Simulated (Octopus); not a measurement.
# A workflow on RbBr (SMILES [Br][Rb])

Wanted: energy and gradient (PZ81 LDA), then the polarisability (PZ81 LDA) of RbBr. 

The calculation is run with Octopus 16.4.

**1. The structure to begin with**

The species is RbBr (2 atoms), meant as a singlet with charge 0. SMILES: `[Br][Rb]`. The bond length is the measured one.

Bond lengths: Br1–Rb2 2.945 Å.

**2. Energy and gradient at PZ81 LDA (scalar, in the pseudopotentials, pseudodojo_lda potentials, box margin 3.5 angstrom, extra states 0, grid spacing 0.24 angstrom, mix field default) (run 1)**

The input, geometry.xyz:

```xyz
2

Br     0.000000     0.000000    -1.472372
Rb     0.000000     0.000000     1.472372
```

Command:

```console
OMP_NUM_THREADS=1 octopus > gs.log
```

Output:

```text
Version                : 16.4
[... 59 lines left out ...]
** Warning:
[... 74 lines left out ...]
Converged eigenvectors: 0
#  State  Eigenvalue [eV]  Occupation    Error
[... 9 lines left out ...]
Converged eigenvectors: 0
#  State  Eigenvalue [eV]  Occupation    Error
[... 52 lines left out ...]
Converged eigenvectors: 0
#  State  Eigenvalue [eV]  Occupation    Error
[... 9 lines left out ...]
Converged eigenvectors: 0
#  State  Eigenvalue [eV]  Occupation    Error
[... 6 lines left out ...]
Info: SCF converged in   18 iterations
** Warning:
**   Some of the states are not fully converged!
[... 1 line left out ...]
Octopus emitted 2 warnings.
```

Run time: 1.4 s. Hardware: 1 thread of AMD EPYC 9R45 (Zen 5), shared host; peak memory 0.068 GiB.

**3. The polarisability at PZ81 LDA (scalar, in the pseudopotentials, pseudodojo_lda potentials, box margin 3.5 angstrom, extra states 0, frequencies ev (0) eV, grid spacing 0.24 angstrom) (run 2)**

geometry.xyz is that of step 2.

Command:

```console
OMP_NUM_THREADS=1 octopus > em_resp.log
```

Output:

```text
Version                : 16.4
[... 59 lines left out ...]
** Warning:
[... 48 lines left out ...]
** Warning:
[... 11 lines left out ...]
** Warning:
[... 9 lines left out ...]
** Warning:
[... 1 line left out ...]
** Warning:
[... 1 line left out ...]
** Warning:
[... 111 lines left out ...]
Info: SCF for response converged in   12 iterations.
[... 111 lines left out ...]
Info: SCF for response converged in   12 iterations.
[... 111 lines left out ...]
Info: SCF for response converged in   12 iterations.
[... 2 lines left out ...]
Octopus emitted 4 warnings.
[... 3 lines left out ...]
  or contact the octopus developers for details.
```

Run time: 2.1 s. Hardware: 1 thread of AMD EPYC 9R45 (Zen 5), shared host; peak memory 0.068 GiB.

**4. What came out**

| quantity | value |
| --- | --- |
| run 1, PZ81 LDA: total energy | -42.94635 Eh |
| run 1, PZ81 LDA: dipole moment | 10.18 D |
| run 1, PZ81 LDA: HOMO energy | -4.46 eV |
| run 1, PZ81 LDA: largest force on an atom | 0.363 eV/Å |
| run 2, PZ81 LDA: mean static polarisability | 46.7 bohr³ |

What this shows: The largest force (run 1, PZ81 LDA) is 0.36 eV/Å: the shape isn't a stationary point for this species at this level.
